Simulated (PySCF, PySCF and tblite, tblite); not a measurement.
# C5H11NS: a path driven as pyramidal inversion, and NMR exchange

How fast is pyramidal inversion in C5H11NS (`CN1CCSCC1`), and when do the exchanging lines merge?

Programs: PySCF 2.14.0 with density-fitted response routines of our own, and tblite 0.8.0. All values are computed, except where a source is named. Atoms count from 0 throughout.

## 1. The molecule as given

18 atoms, charge 0, multiplicity 1; geometry from: force field or distance geometry start.

Bonds of the start (Å): C0–H7 1.10, C0–H8 1.09, C0–H9 1.10, C0–N1 1.48, C2–C3 1.55, C2–H10 1.10, C2–H11 1.09, C3–H12 1.11, C3–H13 1.08, C3–S4 1.82, C5–C6 1.54, C5–H14 1.10, C5–H15 1.09, C6–H16 1.10, C6–H17 1.10, N1–C2 1.46, N1–C6 1.47, S4–C5 1.81.

## 2. GFN2-xTB relaxation, start minimum

What the job is given:

```
{"job": {"xc": "GFN2-xTB", "basis": "xTB", "kind": "relax"}, "charge": 0, "multiplicity": 1}
C      2.016600    -0.658000     0.230100
N      0.636200    -0.156500     0.403000
C      0.462300     1.091500    -0.336800
C     -0.914200     1.760200    -0.116700
S     -2.289600     0.689800    -0.642300
C     -1.795000    -0.806400     0.253000
C     -0.328500    -1.185200    -0.019200
H      2.740900     0.087800     0.592000
H      2.236000    -0.884000    -0.817000
H      2.166400    -1.564600     0.826300
H      0.609000     0.931400    -1.416800
H      1.210100     1.813700    -0.014200
H     -1.056100     1.994600     0.961800
H     -0.965000     2.691900    -0.669400
H     -1.956500    -0.631700     1.328200
H     -2.450900    -1.623200    -0.040600
H     -0.131300    -2.109400     0.546100
H     -0.198900    -1.435600    -1.079100
```

On the command line:

```bash
$ OMP_NUM_THREADS=1 python ens_run.py task.json out
```

One launch serves the whole session.

What it wrote:

```text
step      E/eV     max force
  0    -611.73634    1.119
  1    -611.77508    0.336
  2    -611.78951    0.292
  3    -611.80942    0.305
  4    -611.82242    0.266
  5    -611.82974    0.155
  6    -611.83303    0.109
  7    -611.83505    0.103
  8    -611.83643    0.089
  9    -611.83768    0.087
 10    -611.83921    0.098
 11    -611.84128    0.138
 12    -611.84357    0.137
 13    -611.84542    0.091
 14    -611.84662    0.060
 15    -611.84752    0.089
 16    -611.84855    0.111
 17    -611.84973    0.102
 18    -611.85082    0.076
 19    -611.85171    0.081
 20    -611.85250    0.076
 21    -611.85322    0.072
 22    -611.85374    0.048
 23    -611.85400    0.035
 24    -611.85412    0.025
 25    -611.85420    0.023
 26    -611.85430    0.025
 27    -611.85440    0.034
 28    -611.85452    0.038
 29    -611.85467    0.039
 30    -611.85483    0.030
 31    -611.85499    0.028
 32    -611.85512    0.030
 33    -611.85526    0.029
 34    -611.85541    0.029
 35    -611.85556    0.032
 36    -611.85569    0.030
 37    -611.85578    0.032
 38    -611.85587    0.028
 39    -611.85597    0.024
 40    -611.85607    0.020
 41    -611.85614    0.025
 42    -611.85619    0.023
 43    -611.85624    0.015
 44    -611.85629    0.012
 45    -611.85631    0.011
 46    -611.85633    0.010
 47    -611.85634    0.008
 48    -611.85635    0.010
 49    -611.85637    0.011
 50    -611.85638    0.010
 51    -611.85639    0.007
 52    -611.85640    0.005
 53    -611.85640    0.005
 54    -611.85640    0.003
 55    -611.85640    0.001
```

The energy fell by 0.120 eV, and the atoms moved 0.09 Å (root mean square).

## 3. Relaxed scan, inversion

What the job is given:

```
{"job": {"xc": "GFN2-xTB", "basis": "xTB", "coordinate": [["t", [6, 0, 2, 1], 0.3333333333333333], ["t", [0, 2, 6, 1], 0.3333333333333333], ["t", [2, 6, 0, 1], 0.3333333333333333]], "kind": "drive"}, "charge": 0, "multiplicity": 1}
C      1.981931    -0.638726     0.285445
N      0.618320    -0.160754     0.356156
C      0.446656     1.070493    -0.395206
C     -0.890326     1.722503    -0.085213
S     -2.263673     0.682083    -0.661171
C     -1.751836    -0.788193     0.275092
C     -0.325132    -1.178738    -0.072302
H      2.648838     0.131140     0.670921
H      2.293262    -0.892541    -0.739918
H      2.080195    -1.526408     0.908666
H      0.523295     0.897594    -1.484670
H      1.245004     1.758545    -0.101499
H     -1.007281     1.867082     0.989132
H     -0.986055     2.676799    -0.599532
H     -1.838939    -0.556457     1.336937
H     -2.447339    -1.582617     0.011417
H     -0.081307    -2.106767     0.453376
H     -0.254372    -1.368722    -1.159287
```

What it wrote:

```text
point  coordinate     E/eV
  0     25.500     -611.81505
  1     17.600     -611.72862
  2      9.100     -611.64144
  3      0.100     -611.59990
  4     -8.800     -611.62037
  5    -17.200     -611.68514
  6    -24.600     -611.73715
  7    -30.700     -611.72307
```

The highest point is number 3, 5.0 kcal/mol above the first.

## 4. Nudged elastic band, leg 1

Changed since step 3:

```diff
@@ -1,2 +1,2 @@
-{"job": {"xc": "GFN2-xTB", "basis": "xTB", "coordinate": [["t", [6, 0, 2, 1], 0.3333333333333333], ["t", [0, 2, 6, 1], 0.3333333333333333], ["t", [2, 6, 0, 1], 0.3333333333333333]], "kind": "drive"}, "charge": 0, "multiplicity": 1}
+{"job": {"xc": "GFN2-xTB", "basis": "xTB", "kind": "neb"}, "charge": 0, "multiplicity": 1}
 C      1.981931    -0.638726     0.285445
```

What it wrote:

```text
image   E - E0 / eV
  0       0.0000
  1       0.0725
  2       0.2570
  3       0.1872
  4       0.1144
  5       0.0689
  6       0.0226
```

The highest point is number 2, 5.9 kcal/mol above the first.

## 5. Saddle search, leg 1

What the job is given:

```
{"job": {"xc": "GFN2-xTB", "basis": "xTB", "kind": "saddle"}, "charge": 0, "multiplicity": 1}
C      1.874769    -0.563979     0.546274
N      0.681791    -0.261259    -0.185483
C      0.423341     1.045535    -0.710640
C     -0.761437     1.715282    -0.010520
S     -2.278818     0.742368    -0.274719
C     -1.639159    -0.841462     0.358673
C     -0.356883    -1.226853    -0.382942
H      2.235361     0.323695     1.068970
H      2.683722    -0.925981    -0.108276
H      1.675308    -1.333708     1.293481
H      0.193902     0.979665    -1.786338
H      1.313756     1.666201    -0.589271
H     -0.591175     1.789117     1.064513
H     -0.961847     2.703484    -0.420163
H     -1.454951    -0.727263     1.427905
H     -2.430028    -1.571535     0.197338
H     -0.015347    -2.203354    -0.032673
H     -0.592303    -1.309950    -1.456129
```

What it wrote:

```text
step      E/eV     max force
  0    -611.59938   0.0186
  1    -611.59956   0.0033
  2    -611.49665   1.3633
  3    -611.59896   0.3121
  4    -611.60198   0.0382
  5    -611.60209   0.0073
  6    -611.60228   0.0290
  7    -611.60228   0.0348
  8    -611.60224   0.0051
  9    -611.60244   0.0127
 10    -611.60262   0.0160
 11    -611.60277   0.0166
 12    -611.60290   0.0170
 13    -611.60299   0.0100
 14    -611.60304   0.0229
 15    -611.60306   0.0010
lowest wavenumbers (cm-1): -229.0 81.0 155.2 191.0 297.2 341.8
```

Point group C1; 1 imaginary mode, 229i cm⁻¹, carried by N1, C0, H9, H8. Steps downhill from it reached both ends.

## 6. Shieldings, start: PBE0/pcSseg-1

What the job is given:

```
{"job": {"kind": "nmr", "xc": "PBE0", "basis": "pcSseg-1", "pop": false}, "charge": 0, "multiplicity": 1}
C      1.981931    -0.638726     0.285445
N      0.618320    -0.160754     0.356156
C      0.446656     1.070493    -0.395206
C     -0.890326     1.722503    -0.085213
S     -2.263673     0.682083    -0.661171
C     -1.751836    -0.788193     0.275092
C     -0.325132    -1.178738    -0.072302
H      2.648838     0.131140     0.670921
H      2.293262    -0.892541    -0.739918
H      2.080195    -1.526408     0.908666
H      0.523295     0.897594    -1.484670
H      1.245004     1.758545    -0.101499
H     -1.007281     1.867082     0.989132
H     -0.986055     2.676799    -0.599532
H     -1.838939    -0.556457     1.336937
H     -2.447339    -1.582617     0.011417
H     -0.081307    -2.106767     0.453376
H     -0.254372    -1.368722    -1.159287
```

What it wrote:

```text
coarse grid: 14936 points
cycle   1  E = -649.5252589616  dE =  8.108e-01  |g| = 3.000e-01  |ddm| = 3.748e+00
cycle   2  E = -649.5302940950  dE = -5.035e-03  |g| = 2.898e-01  |ddm| = 7.139e-01
cycle   3  E = -649.5509894587  dE = -2.070e-02  |g| = 6.718e-02  |ddm| = 3.698e-01
cycle   4  E = -649.5518955067  dE = -9.060e-04  |g| = 2.340e-02  |ddm| = 8.968e-02
cycle   5  E = -649.5520072386  dE = -1.117e-04  |g| = 5.038e-03  |ddm| = 2.540e-02
cycle   6  E = -649.5520123089  dE = -5.070e-06  |g| = 1.219e-03  |ddm| = 5.466e-03
final grid: 137872 points
cycle   7  E = -649.5961314601  dE = -3.795e-05  |g| = 1.091e-02  |ddm| = 3.229e-02
cycle   8  E = -649.5961104527  dE =  2.101e-05  |g| = 1.413e-02  |ddm| = 2.329e-02
cycle   9  E = -649.5961612324  dE = -5.078e-05  |g| = 1.140e-03  |ddm| = 1.453e-02
cycle  10  E = -649.5961615290  dE = -2.967e-07  |g| = 2.375e-04  |ddm| = 1.238e-03
cycle  11  E = -649.5961615401  dE = -1.106e-08  |g| = 6.332e-05  |ddm| = 2.334e-04
cycle  12  E = -649.5961615408  dE = -7.417e-10  |g| = 2.876e-05  |ddm| = 9.031e-05
converged SCF energy = -649.5961615408

GIAO shielding tensors (ppm)
atom      isotropic    diamagn.    paramagn.     s11        s22        s33       span
  0 C      137.424     245.689    -108.266    107.474    118.367    186.429     78.955
  1 N      209.318     323.157    -113.839    196.575    210.950    220.428     23.854
  2 C      126.362     247.138    -120.776    107.668    124.799    146.620     38.952
  3 C      151.071     247.894     -96.823    144.782    151.338    157.093     12.311
  4 S      512.641    1054.856    -542.215    375.685    534.794    627.444    251.759
  5 C      151.072     247.893     -96.822    144.788    151.339    157.088     12.300
  6 C      126.362     247.139    -120.777    107.674    124.792    146.620     38.946
  7 H       29.337      29.810      -0.473     24.998     26.705     36.309     11.311
  8 H       29.677      29.408       0.269     26.228     26.707     36.095      9.867
  9 H       29.338      29.810      -0.473     24.998     26.705     36.310     11.312
 10 H       29.656      30.703      -1.047     25.726     28.870     34.371      8.644
 11 H       28.870      31.328      -2.459     23.912     28.676     34.021     10.109
 12 H       28.841      29.888      -1.047     23.844     27.401     35.277     11.433
 13 H       29.458      29.125       0.333     24.089     27.145     37.139     13.050
 14 H       28.841      29.887      -1.046     23.843     27.402     35.278     11.434
 15 H       29.458      29.126       0.332     24.090     27.145     37.139     13.050
 16 H       28.870      31.329      -2.459     23.911     28.677     34.021     10.110
 17 H       29.656      30.704      -1.049     25.726     28.871     34.371      8.645
```

Run time: 22 s. Hardware: 1 thread of Arm Neoverse V1, shared host; peak memory 0.84 GiB.

In short: HOMO -6.26 eV, LUMO 1.19 eV; dipole 1.85 D.

(Part 1 of 2 ends here.)
